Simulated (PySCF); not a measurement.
# C2H5NSi: core binding energies at several levels of theory, part 2 of 3

PySCF 2.14.0. Atoms count from 0. The steps go on from the part before.

### 6 X-ray photoelectron lines: PBE, X2C

What the job is given:

```
{"job": {"kind": "xps", "xc": "PBE"}, "charge": 0, "multiplicity": 1}
C     -1.210594     0.342136    -0.006170
Si     0.359189    -0.669303    -0.050861
C      1.820948     0.479829     0.086328
N      2.712975     1.216493     0.168191
H     -1.288084     0.899193     0.939130
H     -2.085837    -0.319848    -0.092843
H     -1.234588     1.061422    -0.838098
H      0.525546    -1.409280    -1.333007
H      0.458162    -1.617786     1.093610
```

Level: delta-SCF UKS PBE, pcX-2 on the ionised atom, pcseg-1 elsewhere, spin-free X2C.

Output:

```text
ground state, core basis on atom 0 (C), 116 functions
  cycle   1  E = -423.66865879  |g| = 4.90e-01
  cycle   2  E = -423.47856380  |g| = 9.90e-01
  cycle   3  E = -423.69709028  |g| = 3.88e-01
  cycle   4  E = -423.73072476  |g| = 5.01e-02
  cycle   5  E = -423.73133869  |g| = 1.56e-02
  cycle   6  E = -423.73141170  |g| = 2.62e-03
  cycle   7  E = -423.73141511  |g| = 5.16e-04
  cycle   8  E = -423.73141483  |g| = 1.38e-04
  E(ground) = -423.73135722 Eh
hole in C 1s of atom 0
  cycle   1  E = -412.50829320  |g| = 1.52e+00
  cycle   2  E = -411.65365669  |g| = 1.95e+00
  cycle   3  E = -412.96429513  |g| = 4.80e-01
  cycle   4  E = -412.81392645  |g| = 7.17e-01
  cycle   5  E = -413.06445708  |g| = 8.10e-02
  cycle   6  E = -413.06739809  |g| = 2.12e-02
  cycle   7  E = -413.06767170  |g| = 4.83e-03
  cycle   8  E = -413.06768519  |g| = 6.79e-04
  cycle   9  E = -413.06768523  |g| = 2.11e-04
  E(ion) = -413.06750701 Eh   <S^2> = 0.7603   hole on atom = 1.000   binding energy = 290.178 eV
ground state, core basis on atom 1 (Si), 127 functions
  cycle   1  E = -423.79960050  |g| = 2.67e-01
  cycle   2  E = -423.79922028  |g| = 6.07e-02
  cycle   3  E = -423.79466078  |g| = 1.52e-01
  cycle   4  E = -423.79966157  |g| = 3.08e-02
  cycle   5  E = -423.79984194  |g| = 3.86e-03
  cycle   6  E = -423.79984453  |g| = 7.90e-04
  cycle   7  E = -423.79984668  |g| = 1.34e-04
  E(ground) = -423.79982432 Eh
hole in Si 1s of atom 1
  cycle   1  E = -354.94323020  |g| = 4.42e+00
  cycle   2  E = -354.03754121  |g| = 2.72e+00
  cycle   3  E = -353.89182151  |g| = 1.97e+00
  cycle   4  E = -355.65009841  |g| = 9.06e-01
  cycle   5  E = -355.93337253  |g| = 4.18e-01
  cycle   6  E = -356.02056199  |g| = 7.43e-02
  cycle   7  E = -356.02305553  |g| = 2.54e-02
  cycle   8  E = -356.02340389  |g| = 5.52e-03
  cycle   9  E = -356.02341615  |g| = 2.29e-03
  cycle  10  E = -356.02341810  |g| = 9.12e-04
  cycle  11  E = -356.02341923  |g| = 2.42e-04
  E(ion) = -356.02344189 Eh   <S^2> = 0.7514   hole on atom = 1.000   binding energy = 1844.289 eV
hole in Si 2p of atom 1
  cycle   1  E = -419.52899724  |g| = 1.23e+00
  cycle   2  E = -418.81170504  |g| = 1.60e+00
  cycle   3  E = -419.26879273  |g| = 1.11e+00
  cycle   4  E = -419.82196133  |g| = 2.66e-01
  cycle   5  E = -419.84596206  |g| = 1.16e-01
  cycle   6  E = -419.85336187  |g| = 3.10e-02
  cycle   7  E = -419.85384236  |g| = 9.18e-03
  cycle   8  E = -419.85388236  |g| = 1.03e-03
  cycle   9  E = -419.85388356  |g| = 4.11e-04
  E(ion) = -419.85388990 Eh   <S^2> = 0.7515   hole on atom = 1.002   binding energy = 107.374 eV
  2p3/2 = 107.118 eV   2p1/2 = 107.744 eV
ground state, core basis on atom 2 (C), 116 functions
  cycle   1  E = -423.73611055  |g| = 7.70e-02
  cycle   2  E = -423.73456840  |g| = 8.79e-02
  cycle   3  E = -423.73428097  |g| = 9.62e-02
  cycle   4  E = -423.73630749  |g| = 1.01e-02
  cycle   5  E = -423.73633761  |g| = 1.75e-03
  cycle   6  E = -423.73633749  |g| = 3.65e-04
  E(ground) = -423.73619199 Eh
hole in C 1s of atom 2
  cycle   1  E = -412.50443186  |g| = 1.52e+00
  cycle   2  E = -408.53537436  |g| = 2.85e+00
  cycle   3  E = -412.34316922  |g| = 1.07e+00
  cycle   4  E = -412.54202197  |g| = 1.11e+00
  cycle   5  E = -413.01436463  |g| = 2.37e-01
  cycle   6  E = -413.03584489  |g| = 1.37e-01
  cycle   7  E = -413.04537815  |g| = 1.98e-02
  cycle   8  E = -413.04564075  |g| = 6.24e-03
  cycle   9  E = -413.04567699  |g| = 1.65e-03
  cycle  10  E = -413.04568196  |g| = 7.76e-04
  cycle  11  E = -413.04568390  |g| = 2.59e-04
  E(ion) = -413.04551740 Eh   <S^2> = 0.7774   hole on atom = 1.000   binding energy = 290.908 eV
ground state, core basis on atom 3 (N), 116 functions
  cycle   1  E = -423.74423843  |g| = 9.80e-02
  cycle   2  E = -423.73943387  |g| = 1.54e-01
  cycle   3  E = -423.74257918  |g| = 9.68e-02
  cycle   4  E = -423.74462988  |g| = 2.11e-03
  cycle   5  E = -423.74463270  |g| = 9.95e-04
  cycle   6  E = -423.74463295  |g| = 2.42e-04
  E(ground) = -423.74435336 Eh
hole in N 1s of atom 3
  cycle   1  E = -408.18927117  |g| = 1.86e+00
  cycle   2  E = -404.42817144  |g| = 2.94e+00
  cycle   3  E = -408.44353772  |g| = 7.97e-01
  cycle   4  E = -408.58604863  |g| = 8.29e-01
  cycle   5  E = -408.83678162  |g| = 3.37e-01
  cycle   6  E = -408.88174701  |g| = 6.71e-02
  cycle   7  E = -408.88376979  |g| = 2.48e-02
  cycle   8  E = -408.88411894  |g| = 6.26e-03
  cycle   9  E = -408.88414921  |g| = 9.28e-04
  cycle  10  E = -408.88414843  |g| = 4.64e-04
  E(ion) = -408.88389792 Eh   <S^2> = 0.7750   hole on atom = 1.000   binding energy = 404.374 eV
```

Run time: 16 s. Hardware: 1 thread of Intel Xeon Platinum 8259CL at 2.50GHz, shared host; peak memory 0.46 GiB.

The holes in one table. −ε is the ground-state orbital energy:

| hole | stands for | environment | ΔSCF (eV; 2p as the shell's mean) | −ε (eV) | ⟨S²⟩ |
| --- | --- | --- | --- | --- | --- |
| C1s on C0 | C0 | methyl carbon bonded to Si | 290.18 | 269.5 | 0.760 |
| Si1s on Si1 | Si1 | silicon bonded to 2 C, 2 H | 1844.29 | 1784.4 | 0.751 |
| Si2p on Si1 | Si1 | silicon bonded to 2 C, 2 H | 107.33 | 94.9 | 0.752 |
| C1s on C2 | C2 | nitrile carbon | 290.91 | 269.7 | 0.777 |
| N1s on N3 | N3 | nitrile nitrogen | 404.37 | 380.8 | 0.775 |

With the spin-orbit splitting: Si1 2p3/2 107.12, 2p1/2 107.74 eV. The table gives each 2p level as the mean over the whole 2p shell (two parts 2p3/2, one part 2p1/2), which differs a little from the single hole in the log.

### 7 Core-electron binding energies: HF, X2C

Same as in step 6 but for these lines:

```diff
@@ -1,2 +1,2 @@
-{"job": {"kind": "xps", "xc": "PBE"}, "charge": 0, "multiplicity": 1}
+{"job": {"kind": "xps", "xc": "HF"}, "charge": 0, "multiplicity": 1}
 C     -1.210594     0.342136    -0.006170
```

With the program's defaults for keys left out, this is: delta-SCF UKS HF, pcX-2 on the ionised atom, pcseg-1 elsewhere, spin-free X2C.

Output:

```text
ground state, core basis on atom 0 (C), 116 functions
  cycle   1  E = -422.53720150  |g| = 4.53e-01
  cycle   2  E = -422.58159930  |g| = 3.74e-01
  cycle   3  E = -422.61143667  |g| = 6.32e-02
  cycle   4  E = -422.61323591  |g| = 1.38e-02
  cycle   5  E = -422.61331664  |g| = 3.98e-03
  cycle   6  E = -422.61332345  |g| = 1.43e-03
  cycle   7  E = -422.61332409  |g| = 3.32e-04
  E(ground) = -422.61332409 Eh
hole in C 1s of atom 0
  cycle   1  E = -411.36975894  |g| = 1.49e+00
  cycle   2  E = -411.73641253  |g| = 7.49e-01
  cycle   3  E = -411.92005339  |g| = 9.67e-02
  cycle   4  E = -411.92389750  |g| = 2.62e-02
  cycle   5  E = -411.92436831  |g| = 1.71e-02
  cycle   6  E = -411.92477880  |g| = 8.32e-03
  cycle   7  E = -411.92495313  |g| = 2.15e-03
  cycle   8  E = -411.92496290  |g| = 6.55e-04
  cycle   9  E = -411.92496364  |g| = 3.42e-04
  E(ion) = -411.92496364 Eh   <S^2> = 0.7835   hole on atom = 1.000   binding energy = 290.845 eV
ground state, core basis on atom 1 (Si), 127 functions
  cycle   1  E = -422.68259904  |g| = 7.27e-02
  cycle   2  E = -422.68279324  |g| = 7.94e-03
  cycle   3  E = -422.68280365  |g| = 4.07e-03
  cycle   4  E = -422.68280719  |g| = 1.36e-03
  cycle   5  E = -422.68280771  |g| = 3.98e-04
  E(ground) = -422.68280771 Eh
hole in Si 1s of atom 1
  cycle   1  E = -353.70086888  |g| = 4.32e+00
  cycle   2  E = -354.63183037  |g| = 1.01e+00
  cycle   3  E = -354.73367564  |g| = 1.65e-01
  cycle   4  E = -354.74020716  |g| = 1.02e-01
  cycle   5  E = -354.74477812  |g| = 9.47e-03
  cycle   6  E = -354.74484416  |g| = 3.46e-03
  cycle   7  E = -354.74486427  |g| = 1.83e-03
  cycle   8  E = -354.74487370  |g| = 1.08e-03
  cycle   9  E = -354.74487808  |g| = 7.74e-04
  cycle  10  E = -354.74488053  |g| = 7.09e-04
  cycle  11  E = -354.74488251  |g| = 6.94e-04
  cycle  12  E = -354.74488583  |g| = 6.76e-04
  cycle  13  E = -354.74490980  |g| = 5.39e-04
  cycle  14  E = -354.74493479  |g| = 3.08e-04
  cycle  15  E = -354.74493850  |g| = 1.44e-04
  E(ion) = -354.74493850 Eh   <S^2> = 0.7689   hole on atom = 1.000   binding energy = 1848.684 eV
hole in Si 2p of atom 1
  cycle   1  E = -418.41251219  |g| = 1.20e+00
  cycle   2  E = -418.68397980  |g| = 4.22e-01
  cycle   3  E = -418.72128361  |g| = 1.12e-01
  cycle   4  E = -418.72603101  |g| = 3.91e-02
  cycle   5  E = -418.72680809  |g| = 7.27e-03
  cycle   6  E = -418.72687972  |g| = 3.89e-03
  cycle   7  E = -418.72691590  |g| = 2.31e-03
  cycle   8  E = -418.72693525  |g| = 1.83e-03
  cycle   9  E = -418.72694807  |g| = 1.73e-03
  cycle  10  E = -418.72696238  |g| = 1.70e-03
  cycle  11  E = -418.72699283  |g| = 1.64e-03
  cycle  12  E = -418.72709597  |g| = 1.41e-03
  cycle  13  E = -418.72723249  |g| = 8.91e-04
  cycle  14  E = -418.72722658  |g| = 7.73e-04
  cycle  15  E = -418.72724623  |g| = 1.04e-04
  E(ion) = -418.72724623 Eh   <S^2> = 0.8169   hole on atom = 1.002   binding energy = 107.636 eV
  2p3/2 = 107.419 eV   2p1/2 = 108.013 eV
ground state, core basis on atom 2 (C), 116 functions
  cycle   1  E = -422.61948965  |g| = 3.12e-02
  cycle   2  E = -422.61961149  |g| = 8.48e-03
  cycle   3  E = -422.61961979  |g| = 6.53e-03
  cycle   4  E = -422.61962930  |g| = 6.45e-04
  cycle   5  E = -422.61962949  |g| = 1.76e-04
  E(ground) = -422.61962949 Eh
hole in C 1s of atom 2
  cycle   1  E = -411.35960103  |g| = 1.48e+00
  cycle   2  E = -411.56369220  |g| = 9.72e-01
  cycle   3  E = -411.85376685  |g| = 3.06e-01
  cycle   4  E = -411.88989587  |g| = 5.51e-02
  cycle   5  E = -411.89238905  |g| = 2.86e-02
  cycle   6  E = -411.89472117  |g| = 2.78e-02
  cycle   7  E = -411.89685303  |g| = 2.76e-02
  cycle   8  E = -411.90149525  |g| = 2.61e-02
  cycle   9  E = -411.87055557  |g| = 1.33e-01
  cycle  10  E = -411.90986887  |g| = 7.54e-03
  cycle  11  E = -411.91023379  |g| = 2.32e-03
  cycle  12  E = -411.91024855  |g| = 1.19e-03
  cycle  13  E = -411.91025468  |g| = 1.84e-04
  E(ion) = -411.91025468 Eh   <S^2> = 1.3339   hole on atom = 1.000   binding energy = 291.417 eV
ground state, core basis on atom 3 (N), 116 functions
  cycle   1  E = -422.62670141  |g| = 3.02e-02
  cycle   2  E = -422.62675309  |g| = 1.50e-02
  cycle   3  E = -422.62679149  |g| = 6.53e-03
  cycle   4  E = -422.62680030  |g| = 2.52e-04
  E(ground) = -422.62680030 Eh
hole in N 1s of atom 3
  cycle   1  E = -407.03576428  |g| = 1.82e+00
  cycle   2  E = -407.29063996  |g| = 1.24e+00
  cycle   3  E = -407.71365941  |g| = 2.23e-01
  cycle   4  E = -407.73269082  |g| = 5.50e-02
  cycle   5  E = -407.73486104  |g| = 2.74e-02
  cycle   6  E = -407.73711285  |g| = 2.21e-02
  cycle   7  E = -407.73982472  |g| = 1.66e-02
  cycle   8  E = -407.74169354  |g| = 9.37e-03
  cycle   9  E = -407.74179133  |g| = 1.45e-03
  cycle  10  E = -407.74179604  |g| = 4.30e-04
  E(ion) = -407.74179604 Eh   <S^2> = 1.0122   hole on atom = 1.000   binding energy = 405.042 eV
```

Wall time 14 s (1 thread of Intel Xeon Platinum 8259CL at 2.50GHz, shared host); peak memory 0.46 GiB.

The holes in one table. −ε is the ground-state orbital energy:

| hole | stands for | environment | ΔSCF (eV; 2p as the shell's mean) | −ε (eV) | ⟨S²⟩ |
| --- | --- | --- | --- | --- | --- |
| C1s on C0 | C0 | methyl carbon bonded to Si | 290.85 | 306.0 | 0.783 |
| Si1s on Si1 | Si1 | silicon bonded to 2 C, 2 H | 1848.68 | 1877.1 | 0.769 |
| Si2p on Si1 | Si1 | silicon bonded to 2 C, 2 H | 107.62 | 116.2 | 0.817 |
| C1s on C2 | C2 | nitrile carbon | 291.42 (doubtful) | 306.4 | 1.334 |
| N1s on N3 | N3 | nitrile nitrogen | 405.04 (doubtful) | 424.3 | 1.012 |

Doubtful: the ion did not converge, its hole moved, or its ⟨S²⟩ is well above 0.75.

With the spin-orbit splitting: Si1 2p3/2 107.42, 2p1/2 108.01 eV. The table gives each 2p level as the mean over the whole 2p shell (two parts 2p3/2, one part 2p1/2), which differs a little from the single hole in the log.

### 8 X-ray photoelectron lines: SCAN, X2C

Same as in step 7 but for these lines:

```diff
@@ -1,2 +1,2 @@
-{"job": {"kind": "xps", "xc": "HF"}, "charge": 0, "multiplicity": 1}
+{"job": {"kind": "xps", "basis": "pcX-1"}, "charge": 0, "multiplicity": 1}
 C     -1.210594     0.342136    -0.006170
```

Method: delta-SCF UKS SCAN, pcX-1 on the ionised atom, pcseg-1 elsewhere, spin-free X2C.

Output:

```text
ground state, core basis on atom 0 (C), 95 functions
  cycle   1  E = -423.90533931  |g| = 4.55e-01
  cycle   2  E = -423.76207318  |g| = 8.74e-01
  cycle   3  E = -423.93601543  |g| = 3.13e-01
  cycle   4  E = -423.95917787  |g| = 3.53e-02
  cycle   5  E = -423.95946801  |g| = 1.31e-02
  cycle   6  E = -423.95951898  |g| = 2.28e-03
  cycle   7  E = -423.95952199  |g| = 6.77e-04
  cycle   8  E = -423.95952024  |g| = 1.07e-04
  E(ground) = -423.99563205 Eh
hole in C 1s of atom 0
  cycle   1  E = -412.70415526  |g| = 1.50e+00
  cycle   2  E = -412.16960050  |g| = 1.69e+00
  cycle   3  E = -413.18848246  |g| = 4.21e-01
  cycle   4  E = -413.10587374  |g| = 5.66e-01
  cycle   5  E = -413.26450328  |g| = 5.89e-02
  cycle   6  E = -413.26608808  |g| = 1.42e-02
  cycle   7  E = -413.26621090  |g| = 3.25e-03
  cycle   8  E = -413.26622114  |g| = 1.20e-03
  cycle   9  E = -413.26622134  |g| = 4.21e-04
  E(ion) = -413.30118539 Eh   <S^2> = 0.7665   hole on atom = 1.000   binding energy = 291.011 eV
ground state, core basis on atom 1 (Si), 107 functions
  cycle   1  E = -424.05676427  |g| = 1.83e-01
  cycle   2  E = -424.05645600  |g| = 5.67e-02
  cycle   3  E = -424.05595804  |g| = 6.88e-02
  cycle   4  E = -424.05695489  |g| = 3.30e-02
  cycle   5  E = -424.05720075  |g| = 5.95e-03
  cycle   6  E = -424.05720848  |g| = 2.12e-04
  E(ground) = -424.05118297 Eh
hole in Si 1s of atom 1
  cycle   1  E = -355.09400024  |g| = 4.35e+00
  cycle   2  E = -354.96700019  |g| = 2.23e+00
  cycle   3  E = -354.91215763  |g| = 1.52e+00
  cycle   4  E = -355.89639111  |g| = 7.30e-01
  cycle   5  E = -356.12061061  |g| = 2.13e-01
  cycle   6  E = -356.14406673  |g| = 3.86e-02
  cycle   7  E = -356.14484858  |g| = 1.26e-02
  cycle   8  E = -356.14494079  |g| = 3.60e-03
  cycle   9  E = -356.14494638  |g| = 1.63e-03
  cycle  10  E = -356.14494820  |g| = 3.30e-04
  E(ion) = -356.14771842 Eh   <S^2> = 0.7522   hole on atom = 1.000   binding energy = 1847.747 eV
hole in Si 2p of atom 1
  cycle   1  E = -419.74951966  |g| = 1.23e+00
  cycle   2  E = -419.43030146  |g| = 1.25e+00
  cycle   3  E = -419.66740676  |g| = 9.07e-01
  cycle   4  E = -420.05146612  |g| = 1.79e-01
  cycle   5  E = -420.06373106  |g| = 6.89e-02
  cycle   6  E = -420.06640301  |g| = 1.53e-02
  cycle   7  E = -420.06652771  |g| = 4.21e-03
  cycle   8  E = -420.06653749  |g| = 9.48e-04
  cycle   9  E = -420.06653742  |g| = 4.96e-04
  E(ion) = -420.07236601 Eh   <S^2> = 0.7516   hole on atom = 1.002   binding energy = 108.269 eV
  2p3/2 = 108.022 eV   2p1/2 = 108.644 eV
ground state, core basis on atom 2 (C), 95 functions
  cycle   1  E = -423.95756552  |g| = 5.19e-02
  cycle   2  E = -423.95636390  |g| = 8.99e-02
  cycle   3  E = -423.95781878  |g| = 3.93e-02
  cycle   4  E = -423.95820293  |g| = 3.73e-03
  cycle   5  E = -423.95820580  |g| = 1.11e-03
  cycle   6  E = -423.95820678  |g| = 2.32e-04
  E(ground) = -423.99605265 Eh
hole in C 1s of atom 2
  cycle   1  E = -412.69258498  |g| = 1.49e+00
  cycle   2  E = -410.83075280  |g| = 2.24e+00
  cycle   3  E = -413.06919807  |g| = 4.96e-01
  cycle   4  E = -412.98205345  |g| = 7.20e-01
  cycle   5  E = -413.21708224  |g| = 2.03e-01
  cycle   6  E = -413.23182851  |g| = 7.58e-02
  cycle   7  E = -413.23500925  |g| = 1.33e-02
  cycle   8  E = -413.23526032  |g| = 7.10e-03
  cycle   9  E = -413.23539595  |g| = 4.48e-03
  cycle  10  E = -413.23548266  |g| = 1.35e-03
  cycle  11  E = -413.23549052  |g| = 4.70e-04
  E(ion) = -413.27100415 Eh   <S^2> = 0.8242   hole on atom = 1.000   binding energy = 291.843 eV
ground state, core basis on atom 3 (N), 95 functions
  cycle   1  E = -423.96048159  |g| = 8.47e-02
  cycle   2  E = -423.94759948  |g| = 2.53e-01
  cycle   3  E = -423.96189007  |g| = 1.34e-02
  cycle   4  E = -423.96193158  |g| = 4.06e-03
  cycle   5  E = -423.96193683  |g| = 7.77e-04
  cycle   6  E = -423.96193595  |g| = 2.86e-04
  E(ground) = -423.99627606 Eh
hole in N 1s of atom 3
  cycle   1  E = -408.37280809  |g| = 1.83e+00
  cycle   2  E = -405.61634564  |g| = 2.64e+00
  cycle   3  E = -408.76445614  |g| = 6.58e-01
  cycle   4  E = -408.91127410  |g| = 5.55e-01
  cycle   5  E = -409.03423029  |g| = 2.78e-01
  cycle   6  E = -409.06550935  |g| = 4.72e-02
  cycle   7  E = -409.06666480  |g| = 1.91e-02
  cycle   8  E = -409.06699731  |g| = 7.95e-03
  cycle   9  E = -409.06711651  |g| = 4.40e-03
  cycle  10  E = -409.06715744  |g| = 1.02e-03
  cycle  11  E = -409.06715957  |g| = 4.15e-04
  E(ion) = -409.10126825 Eh   <S^2> = 0.8195   hole on atom = 1.000   binding energy = 405.314 eV
```

Run time: 18 s. Hardware: 1 thread of Intel Xeon Platinum 8259CL at 2.50GHz, shared host; peak memory 0.46 GiB.

Binding energies by hole, beside the orbital energy of the ground state; the difference holds orbital relaxation and, for a density functional, its self-interaction error:

| hole | stands for | environment | ΔSCF (eV; 2p as the shell's mean) | −ε (eV) | ⟨S²⟩ |
| --- | --- | --- | --- | --- | --- |
| C1s on C0 | C0 | methyl carbon bonded to Si | 291.01 | 273.9 | 0.766 |
| Si1s on Si1 | Si1 | silicon bonded to 2 C, 2 H | 1847.75 | 1794.4 | 0.752 |
| Si2p on Si1 | Si1 | silicon bonded to 2 C, 2 H | 108.23 | 97.2 | 0.752 |
| C1s on C2 | C2 | nitrile carbon | 291.84 | 274.2 | 0.824 |
| N1s on N3 | N3 | nitrile nitrogen | 405.31 | 386.0 | 0.820 |

With the spin-orbit splitting: Si1 2p3/2 108.02, 2p1/2 108.64 eV. The table gives each 2p level as the mean over the whole 2p shell (two parts 2p3/2, one part 2p1/2), which differs a little from the single hole in the log.

(Continued in part 3 of 3.)
